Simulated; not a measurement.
# CoGe: magnetic order and moments

Aim, for CoGe: find which magnetic order is lowest.

Program: an electronic-structure code. Level of theory: DFT PBEsol, scalar-relativistic, plane waves, PAW. These are calculated values, not measurements.

2 further runs of the same task are left out: 1 that didn't finish, 1 set aside as unsound or not needed. Runs told in other sessions of the task aren't counted.

### 1 Starting point

Symmetry: R-3m, No. 166, trigonal system. The conventional cell has a = 2.791 Å, b = 2.791 Å, c = 10.911 Å, α = 90.00°, β = 90.00°, γ = 120.00°. Co (site symmetry -3m) has 6 Ge at 2.43 Å and 6 Co at 2.79 Å in its first shell of neighbours. Ge (site symmetry -3m) has 6 Co at 2.43 Å and 6 Ge at 2.79 Å in its first shell of neighbours.

Coordinates:

```
CELL_PARAMETERS angstrom
1.44184 1.44184 3.41553
1.44184 3.41553 1.44184
3.41553 1.44184 1.44184
ATOMIC_POSITIONS crystal
Co 0.00000 0.00000 0.00000
Ge 0.50000 0.50000 0.50000
```

It is the result of an earlier relaxation at this level (volume 12.27 Å³/atom; gap on the mesh: none (metal), site moments up to 0.2 μB).

The structure is invented: a known structure type filled with these elements, not a reported compound.

### 2 Start: no spin polarisation

The input, input.yaml:

```yaml
crystal:
  lattice:
    - [1.4418352157, 1.4418352157, 3.4155250292]
    - [1.4418352157, 3.4155250292, 1.4418352157]
    - [3.4155250292, 1.4418352157, 1.4418352157]
  atoms:
    - { symbol: Co, position: [0.0, 0.0, 0.0] }
    - { symbol: Ge, position: [0.5, 0.5, 0.5] }
basis:
  ecutwfc: 420
kpoints:
  mp_grid: { grid: [18, 18, 18] }
hamiltonian:
  xc: pbesol
scf:
  occupations: { method: gaussian, width: 0.1 }
  lower_state_search: "off"
output:
  forces: true
  stress: true
  eigenvalues: true
  write_density: true
  write_potential: true
  elf: true
  volumetric_format: npy
```

On the command line:

```
> dft run input.yaml --threads 1 --pin off --max-ram 2560MiB --backend cpu --events-out ev --progress --plain --runs-dir out
```

The log of the run:

```text
Warning: RAYON_NUM_THREADS=1 ignored (pool sized by the plan → 1); use --threads N
basis.fft_grid_basis auto: the FFT boxes are laid along the combinations [[1, -1, 0], [0, 1, 0], [0, -1, 1]] of the cell's own vectors, 2.791, 3.978 and 2.791 Å long. The dense box has 20×27×20 points. Along the cell's own vectors, as sized, it would have 27×27×27, 1.82 times as many. Of the 12 symmetry operations that the crystal satisfies within crystal.symmetry.tolerance (time reversal apart; of a slab, those that keep its plane) the dense box along the cell's own vectors carries 12, and the one as laid loses 8 of those. basis.fft_grid_basis: typed keeps the cell's own vectors: state it where this run's energies or levels are differenced outside the engine with another run's, or held beside a run that keeps those vectors. Those combinations have planes normal to reciprocal vector 3, as the cell's own vectors have. Each planar average written beside output.write_density, output.write_potential has a row for each plane of the box: 20. The volumetric files lie along those combinations, not along the cell's own vectors: a cube or XSF file states them, and fields.json those of NumPy files.
Engine: dft, x86_64-unknown-linux-gnu
Pseudopotentials: kind: paw
Pseudopotential: Co, paw, valence charge 17, recommended cutoff 420 eV (normal), Co.paw
Pseudopotential: Ge, paw, valence charge 14, recommended cutoff 420 eV (normal), Ge.paw
Functional definition: PBEsol
  exchange = pbesol_x
  correlation = pbesol_c
Crystal: 2 atoms, lattice volume = 24.538 Å³
Basis set: ecut = 420 eV, 499 PW (Γ), FFT grids on a1−a2, a2, −a2+a3, exchange–correlation on 40×54×40 points (8 copies of the dense FFT grid, shifted against one another)
Bands: 20, of which v1, the nominal top of the filled ones, is band 16 counted from 1 (15 counted from 0)
Symmetry: 12 space group operations
Space group: R-3m (ITA 166), of the structure as read, at distance tolerance 2.9e-5 Å
k-points: 580 of 5832
Non-local potential: Co, projectors of the file, l = 0: 3, l = 1: 2, l = 2: 3, l = 3: 1
Non-local potential: Ge, projectors of the file, l = 0: 2, l = 1: 2, l = 2: 3, l = 3: 1
PAW form: soft (Blöchl's): semilocal exchange-correlation on the pseudo side does not see the compensation charge
PAW frozen core: Co, regenerated for the run's functional, and the local potential with it (the file was generated under x = pbe(κ = 0.804, μ = 0.2195149727645171), c = pbe(β = 0.06672455060314922))
PAW frozen core: Ge, regenerated for the run's functional, and the local potential with it (the file was generated under x = pbe(κ = 0.804, μ = 0.2195149727645171), c = pbe(β = 0.06672455060314922))
PAW one-centre angular grid: Co, 590 points (default); XC on 64 Gauss nodes
PAW one-centre angular grid: Ge, 590 points (default); XC on 64 Gauss nodes
Initial density: superposition of atomic densities (neutral atoms: chi_scale 0, normalization atom), corrected by the library's trained network
Initial wavefunctions: pseudopotential atomic-orbital guess
Functional: x = pbesol(κ = 0.804, μ = 0.12345679012345678), c = pbesol(β = 0.046)
SCF iter   1: F=—  HF=-9346.660424 eV  |F-HF|=—  |Δ(HF+E_count)|=         —  Δρ=2.37e-2  dr2=8.64e-2  ethr=1.77e-3  ⟨swp⟩=4.8  Hψ=45352  notcnv=0
preconditioner: auto → none  [metal: Δε(μ)=0.005 eV  Ē_g=18.313 eV  σ=0.100 eV  W_gap=0.03  n_scr=8 (ndim 8)  ℏωp=36.0 eV  f_vac=0.000  D(μ)=2.00/eV (n_scr^D=22)  sad-step TF]
SCF iter   2: F=—  HF=-9346.653109 eV  |F-HF|=—  |Δ(HF+E_count)|=   7.32e-3  Δρ=1.21e-2  dr2=2.68e-2  ethr=2.79e-4  ⟨swp⟩=1.9  Hψ=17509  notcnv=0
SCF iter   3: F=—  HF=-9346.650748 eV  |F-HF|=—  |Δ(HF+E_count)|=   2.36e-3  Δρ=1.81e-3  dr2=4.79e-4  ethr=8.66e-5  ⟨swp⟩=1.0  Hψ=11520  notcnv=0
SCF iter   4: F=—  HF=-9346.650513 eV  |F-HF|=—  |Δ(HF+E_count)|=   2.35e-4  Δρ=3.94e-4  dr2=1.86e-5  ethr=1.55e-6  ⟨swp⟩=2.0  Hψ=18168  notcnv=0
SCF iter   5: F=—  HF=-9346.650509 eV  |F-HF|=—  |Δ(HF+E_count)|=   3.34e-6  Δρ=1.21e-4  dr2=5.92e-7  ethr=6.02e-8  ⟨swp⟩=2.0  Hψ=18066  notcnv=0
SCF iter   6: F=—  HF=-9346.650510 eV  |F-HF|=—  |Δ(HF+E_count)|=   7.63e-7  Δρ=3.21e-5  dr2=1.31e-7  ethr=3.23e-10  ⟨swp⟩=9.4  Hψ=81638  notcnv=0
SCF iter   7: F=-9346.650510 eV  HF=-9346.650510 eV  |F-HF|=5.11e-10  |Δ(HF+E_count)|=   5.06e-8  Δρ=3.58e-6  dr2=8.77e-10  ethr=3.23e-10  ⟨swp⟩=7.3  Hψ=66612  notcnv=0
SCF 1 converged in 7 iterations: F = -9346.650510 eV  dr2 = 8.77e-10
SCF converged after 7 iterations
Free energy (F): -9346.650510 eV
Harris-Foulkes:  -9346.650510 eV  (|F-HF|=5.11e-10)
Internal energy: -9346.640822 eV  (E = F + TS)
E sigma→0 (E₀):  -9346.645666 eV
Entropy (-TS):   -0.009688 eV (-4.844 meV/atom)
Fermi energy:    17.218450 eV
--- Per-component energies (eV) ---
  E_band       = -294.787216
  E_kinetic    = 570.313161
  E_local      = -4869.105584  (includes V_loc(G=0)·N_el)
  E_nonlocal   = 881.533915
  E_hartree    = 2100.583456
  E_xc         = -234.375175
  E_vxc        = -271.480014  (∫ρ·V_xc dr)
  E_paw        = -3465.609131  (= ΣΔE_a)
  E_vpaw       = -807.217082  (= ΣTr[D̂ρ^β])
  E_aug_tail   = 0.000305  (compensation charges beyond the density's cutoff)
  E_ewald      = -4331.088124
  E_core_change = 1.106355  (= ΣΔE_core)
  E_smearing   = -0.009688  (= −TS)
  E_closure    = 0.000000  (closes the sum)
  Σ components = -9346.650510   (vs F -9346.650510, Δ=0.00e0)
--- Forces (eV/Å), atoms counted from 1 ---
  atom   1  Co     0.00000000     0.00000000     0.00000000
  atom   2  Ge     0.00000000    -0.00000000    -0.00000000
  max |Σ_I F_I| component: 1.68e-28 eV/Å
--- Stress (GPa, compression-positive) ---
       -0.129746      -0.262942      -0.262942
       -0.262942      -0.129746      -0.262942
       -0.262942      -0.262942      -0.129746
  P = ⅓ Tr σ = -0.1297 GPa (-1.297 kbar)
--- Band table (eV; the first three rows and the last of 580) ---
  k-point 0: bands = ["-77.1594", "-40.7986", "-40.4910", "-40.4910", "-7.5678", "-7.5678", "-7.4755", "-7.3903", "-7.3903", "3.2845", "13.8166", "14.6508", "15.8041", "15.8041", "16.2457", "16.2457", "21.1715", "26.6817", "26.6817", "32.2737"]
  k-point 1: bands = ["-77.1591", "-40.7984", "-40.4933", "-40.4916", "-7.5689", "-7.5629", "-7.4721", "-7.3930", "-7.3908", "3.3681", "13.8240", "14.5840", "15.7948", "15.8376", "16.2224", "16.3742", "21.2178", "26.0221", "26.5146", "31.2223"]
  k-point 2: bands = ["-77.1584", "-40.7976", "-40.5000", "-40.4932", "-7.5724", "-7.5488", "-7.4619", "-7.4007", "-7.3923", "3.6188", "13.8078", "14.5017", "15.7101", "15.9301", "16.1606", "16.7187", "21.3674", "24.4743", "26.1030", "30.1559"]
  k-point 579: bands = ["-77.1592", "-40.8008", "-40.4912", "-40.4912", "-7.5653", "-7.5653", "-7.4656", "-7.3839", "-7.3839", "4.6868", "9.0850", "15.1778", "15.6189", "15.6189", "16.2729", "16.2729", "27.6158", "27.6158", "29.9264", "31.1243"]
```

It took 18 s on 1 thread of Oxide Virtual Turin-like (Zen 5), shared host; peak memory 0.56 GiB.

Axes a, b and c in the maps are those of this run's conventional cell (a, b, c = 2.791, 2.791, 10.911 Å).

Density in a lattice plane of the grid's cell (edges 2.79 and 10.91 Å, at 0.000 of the third edge), which holds Co and Ge.

Values in e/Å³, 12 rows by 6 columns:
```
 0.75  0.50  0.33  0.30  0.33  0.50
 0.21  0.27  0.47  0.70  0.48  0.27
 0.15  0.20  0.33  0.42  0.33  0.20
 0.19  0.24  0.54  0.99  0.53  0.25
 0.61  0.47  0.33  0.29  0.33  0.46
56.59  7.41  0.52  0.30  0.52  7.41
 0.61  0.46  0.33  0.29  0.33  0.47
 0.19  0.25  0.53  0.99  0.54  0.24
 0.15  0.20  0.33  0.42  0.33  0.20
 0.21  0.27  0.48  0.70  0.47  0.27
 0.75  0.50  0.33  0.30  0.33  0.50
56.91 10.43  0.62  0.26  0.62 10.43
```
Columns run along the first of these edges and rows up along the second, over one cell in 6 and 12 even steps from the bottom left corner. Atoms in the plane (fractional): Co at (0.00, 0.00), Ge at (1.00, 0.50).

ELF in the same plane.

Ten even steps from ' ' (0.04) to '@' (0.98):
```
==::..--..::
::::------::
::----------
..::------::
..::------::
............
--::......::
====::..::==
..--------::
    ------  
..::--------
====::..::==
--::......::
............
..::------::
..::------::
::----------
::::------::
==::..--..::
@@**..::..**
```
Columns run along the first of these edges and rows up along the second, over one cell in 6 and 20 even steps from the bottom left corner. Atoms in the plane (fractional): Co at (0.00, 0.00), Ge at (1.00, 0.50).

Both are smooth fields of the valence electrons: close to the nuclei they are not physical.

The highest ELF values outside the cores: 0.52 beside Ge, off the lines to its neighbours, 1.2 Å from Ge.

This run gives -4673.3228 eV/atom at zero smearing, pressure -0.13 GPa and no gap on the mesh.

### 3 Magnetic start: ferromagnetic

Edit input.yaml of step 2 so:

```diff
@@ -6,3 +6,3 @@
   atoms:
-    - { symbol: Co, position: [0.0, 0.0, 0.0] }
+    - { symbol: Co, position: [0.0, 0.0, 0.0], spin: 2.0 }
     - { symbol: Ge, position: [0.5, 0.5, 0.5] }
@@ -21,5 +21,4 @@
   eigenvalues: true
-  write_density: true
-  write_potential: true
-  elf: true
-  volumetric_format: npy
+  populations: true
+magnetization:
+  spin_polarized: true
```

On the command line:

```
> dft run input.yaml --threads 1 --pin off --max-ram 2560MiB --backend cpu --events-out ev --progress --plain --runs-dir out
```

The log of the run (excerpt; [...] marks lines left out):

```text
Warning: RAYON_NUM_THREADS=1 ignored (pool sized by the plan → 1); use --threads N
[...]
[... 4 set-up lines as earlier in the session ...]
[...]
Crystal: 2 atoms, lattice volume = 24.538 Å³
[...]
  atom   2  Ge    -0.00000000    -0.00000000    -0.00000000
[...]
--- Stress (GPa, compression-positive) ---
        0.000625      -0.001779      -0.001779
       -0.001779       0.000625      -0.001779
       -0.001779      -0.001779       0.000625
  P = ⅓ Tr σ = 0.0006 GPa (0.006 kbar)
--- Band table (eV; the first three rows and the last of 1160) ---
[... band rows left out ...]
[...]
--- Löwdin populations: 2 sites ---
  site symbol       q [e]    m [muB]
     0     Co     16.6016     0.1891
     1     Ge     14.2199    -0.0095
  spilling = 0.005757 (of n_electrons = 31.000000)
```

It took 60 s on 1 thread of Oxide Virtual Turin-like (Zen 5), shared host; peak memory 0.75 GiB.

Read-out: -4673.3235 eV/atom at zero smearing, pressure 0.00 GPa and no gap on the mesh. Site moments in spheres: Co +0.19 μB; cell moment 0.18 μB. The log warns that the starting moments were lost.

### 4 Start: large parallel starting moments

Edit input.yaml of step 3 so:

```diff
@@ -6,3 +6,3 @@
   atoms:
-    - { symbol: Co, position: [0.0, 0.0, 0.0], spin: 2.0 }
+    - { symbol: Co, position: [0.0, 0.0, 0.0], spin: 3.5 }
     - { symbol: Ge, position: [0.5, 0.5, 0.5] }
```

On the command line:

```
> dft run input.yaml --threads 1 --pin off --max-ram 2560MiB --backend cpu --events-out ev --progress --plain --runs-dir out
```

The log of the run (excerpt; [...] marks lines left out):

```text
Warning: RAYON_NUM_THREADS=1 ignored (pool sized by the plan → 1); use --threads N
[...]
[... 4 set-up lines as earlier in the session ...]
[...]
Crystal: 2 atoms, lattice volume = 24.538 Å³
[...]
  atom   2  Ge    -0.00000000     0.00000000    -0.00000000
[...]
--- Stress (GPa, compression-positive) ---
        0.000537      -0.001754      -0.001754
       -0.001754       0.000537      -0.001754
       -0.001754      -0.001754       0.000537
  P = ⅓ Tr σ = 0.0005 GPa (0.005 kbar)
--- Band table (eV; the first three rows and the last of 1160) ---
[... band rows left out ...]
[...]
--- Löwdin populations: 2 sites ---
  site symbol       q [e]    m [muB]
     0     Co     16.6016     0.1891
     1     Ge     14.2199    -0.0095
  spilling = 0.005757 (of n_electrons = 31.000000)
```

It took 78 s on 1 thread of Oxide Virtual Turin-like (Zen 5), shared host; peak memory 0.73 GiB.

Result: -4673.3235 eV/atom at zero smearing, pressure 0.00 GPa and no gap on the mesh. Site moments in spheres: Co +0.19 μB; cell moment 0.18 μB. The log warns that the starting moments were lost.

[end of part 1 of 4]
